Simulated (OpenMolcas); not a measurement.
# A workflow on N

We compute a series of 9 runs (ROHF/def2-TZVPP, CASSCF(5,4)/def2-TZVPP, CASPT2(5,4)/def2-TZVPP, CASPT2[IPEA 0](5,4)/def2-TZVPP, SC-NEVPT2(5,4)/def2-TZVPP, PC-NEVPT2(5,4)/def2-TZVPP, MC-PDFT[tPBE](5,4)/def2-TZVPP, MC-PDFT[ftPBE](5,4)/def2-TZVPP, and more) of N. 

The results are computed with OpenMolcas 26.06.

## (1) A single-point energy at ROHF/def2-TZVPP (run 1)

The input, step1.input:

```
&GATEWAY
 BasLib
 $CurrDir
 Coord
 1
 angstrom
 N        0.000000       0.000000       0.000000
 Basis
 def2-TZVPP
 Group
 NoSym

&SEWARD

&SCF
 UHF
 Spin
 4
 PrOrbitals
 1 2

&RASSCF
 FileOrb
 $Project.UnaOrb
 Spin
 4
 Nactel
 3 0 0
 Inactive
 2
 Ras2
 3
 OutOrbitals
 Canonical
 OrbListing
 Few
```

The basis set def2-TZVPP is read from a file made from the Basis Set Exchange's data (not shown).

Launch:

```
export MOLCAS_MEM=1860
pymolcas step1.input > step1.log
```

What it wrote:

```text
--- Start Module: gateway ---
[...]
--- Stop Module: gateway /rc=_RC_ALL_IS_WELL_ ---
[...]
      Basis functions           31
[...]
--- Start Module: scf ---
[...]
       Convergence after  10 Iterations
[...]
::    Total SCF energy                                -54.4027468846
[...]
      Total spin, S                                     1.5019324654
[...]
--- Stop Module: scf /rc=_RC_ALL_IS_WELL_ ---
--- Start Module: rasscf ---
[...]
      Number of active orbitals                  3
[...]
      Spin quantum number                      1.5
[...]
      Active orbitals                            3
[...]
      Number of CSFs                             1
[...]
      Number of root(s) required                 1
[...]
      Convergence after  7 iterations
[...]
      printout of CI-coefficients larger than  0.05 for root  1
      energy=     -54.399175
      conf/sym  111     Coeff  Weight
             1  uuu   1.00000 1.00000
      Natural orbitals and occupation numbers for root  1
      sym 1:   1.000000   1.000000   1.000000
      ************************************************************************************************************************
      *                                                    Final results                                                     *
[...]
::    RASSCF root number  1 Total energy:    -54.39917537
[...]
      Total electronic charge=    7.000000
      Total            charge=   -0.000000
[...]
      Dipole Moment (debye):
      Origin of the operator (angstrom)=    0.0000    0.0000    0.0000
                   X= -1.3398E-16               Y=  3.3928E-16               Z=  1.8251E-16           Total=  4.0789E-16
      Quadrupole Moment (debye*angstrom):
[...]
--- Stop Module: rasscf /rc=_RC_ALL_IS_WELL_ ---
[...]
```

It took 3.3 s on 1 thread of Intel Xeon Platinum 8375C at 2.90GHz (Ice Lake), shared host; peak memory 0.37 GiB.

## (2) The N atom: the energy at CASSCF(5,4)/def2-TZVPP (run 2)

The input, step2.inp:

```
&GATEWAY
 BASLIB=$CurrDir
 COORD
 1
 angstrom
 N        0.000000       0.000000       0.000000
 BASIS=def2-TZVPP
 GROUP=NoSym

&SEWARD

&RASSCF
 FILEORB=$CurrDir/step1.RasOrb
 SPIN=4
 NACTEL=5 0 0
 INACTIVE=1
 RAS2=4
 ORBLISTING=Few
```

The basis set def2-TZVPP is read from a file made from the Basis Set Exchange's data (not shown).

Launch:

```
export MOLCAS_MEM=1860
pymolcas step2.inp > step2.log
```

What it wrote:

```text
--- Start Module: gateway ---
[...]
--- Stop Module: gateway /rc=_RC_ALL_IS_WELL_ ---
--- Start Module: seward ---
[...]
      Basis functions           31
--- Stop Module: seward /rc=_RC_ALL_IS_WELL_ ---
--- Start Module: rasscf ---
[...]
      Number of active orbitals                  4
[...]
      Spin quantum number                      1.5
[...]
      Active orbitals                            4
[...]
      Number of CSFs                             4
[...]
      Number of root(s) required                 1
[...]
 ###    WARNING: Problems in orbital optimization.                           ###
 ###############################################################################
  Warning: In symmetry  1, orbital p=   2 has diagonal density matrix element D(p,p) close to two. (2 - D(p,p))= -8.881784E-16
[...]
 ###    WARNING: Problems in orbital optimization.                           ###
 ###############################################################################
  Warning: In symmetry  1, orbital p=   2 has diagonal density matrix element D(p,p) close to two. (2 - D(p,p))=  0.000000E+00
[...]
 ###    WARNING: Problems in orbital optimization.                           ###
 ###############################################################################
  Warning: In symmetry  1, orbital p=   2 has diagonal density matrix element D(p,p) close to two. (2 - D(p,p))=  0.000000E+00
[...]
 ###    WARNING: Problems in orbital optimization.                           ###
 ###############################################################################
  Warning: In symmetry  1, orbital p=   2 has diagonal density matrix element D(p,p) close to two. (2 - D(p,p))= -8.881784E-16
[...]
      Convergence after  4 iterations
[...]
      printout of CI-coefficients larger than  0.05 for root  1
      energy=     -54.399175
      conf/sym  1111     Coeff  Weight
             1  2uuu   1.00000 1.00000
      Natural orbitals and occupation numbers for root  1
      sym 1:   2.000000   1.000000   1.000000   1.000000
      ************************************************************************************************************************
      *                                                    Final results                                                     *
[...]
::    RASSCF root number  1 Total energy:    -54.39917537
[...]
      Total electronic charge=    7.000000
      Total            charge=   -0.000000
[...]
      Dipole Moment (debye):
      Origin of the operator (angstrom)=    0.0000    0.0000    0.0000
                   X=  5.3244E-16               Y=  2.3336E-13               Z=  4.7836E-14           Total=  2.3821E-13
      Quadrupole Moment (debye*angstrom):
[...]
--- Stop Module: rasscf /rc=_RC_ALL_IS_WELL_ ---
[...]
```

It took 2 s on 1 thread of Intel Xeon Platinum 8375C at 2.90GHz (Ice Lake), shared host; peak memory 0.37 GiB.

Runs 3 to 8 aren't shown in full; the table further down has their settings and results.

## (3) The N atom: a single-point energy at MRCI(5,4)/def2-TZVPP (run 9)

The input, step9.inp:

```
* N MRCI
>>> EXPORT MOLCAS_PRINT=2
&GATEWAY
BasLib
$CurrDir
Coord
1
angstrom
N        0.000000       0.000000       0.000000
Basis
def2-TZVPP
Group
NoSym
&SEWARD
&RASSCF
FileOrb
$CurrDir/step2.RasOrb
Spin
4
Nactel
5 0 0
Inactive
1
Ras2
4
OrbListing
Few
&MOTRA
LumOrb
Frozen
1
&GUGA
Electrons
5
Spin
4
Inactive
0
Active
4
CIAll
1
&MRCI
SDCI
```

The basis set def2-TZVPP is read from a file made from the Basis Set Exchange's data (not shown).

Run the same way, it converges to -54.51341 Eh (log not shown).

## (4) All runs side by side

```csv
run,level,active rule,inactive,energy (Eh),dipole moment (D) of the reference,wall time
1,ROHF/def2-TZVPP,–,–,-54.399175,0.00,3.3 s
2,"CASSCF(5,4)/def2-TZVPP",full valence,1,-54.399175,0.00,2 s
3,"CASPT2(5,4)/def2-TZVPP",full valence,1,-54.501604,0.00,2.6 s
4,"CASPT2[IPEA 0](5,4)/def2-TZVPP",full valence,1,-54.509580,0.00,2.1 s
5,"SC-NEVPT2(5,4)/def2-TZVPP",full valence,1,-54.495074,0.00,2.1 s
6,"PC-NEVPT2(5,4)/def2-TZVPP",full valence,1,-54.495198,0.00,2 s
7,"MC-PDFT[tPBE](5,4)/def2-TZVPP",full valence,1,-54.527981,0.00,2.4 s
8,"MC-PDFT[ftPBE](5,4)/def2-TZVPP",full valence,1,-54.540283,0.00,2.2 s
9,"MRCI(5,4)/def2-TZVPP",full valence,1,-54.513410,0.00,2.1 s
```

## (5) Summary of results

| quantity | value |
| --- | --- |
| N atom, run 9: total energy | -54.51341 Eh |
| N atom, run 9: dipole moment (CASSCF density) | 0.00 D |

In words: Below the ROHF energy at the same shape and in the same basis (def2-TZVPP): CASSCF(5,4) +0.0 mEh; CASPT2(5,4) -102.4 mEh; CASPT2[IPEA 0](5,4) -110.4 mEh; SC-NEVPT2(5,4) -95.9 mEh; PC-NEVPT2(5,4) -96.0 mEh; MRCI(5,4) -114.2 mEh. All runs together took 21 s, the longest 3.3 s.
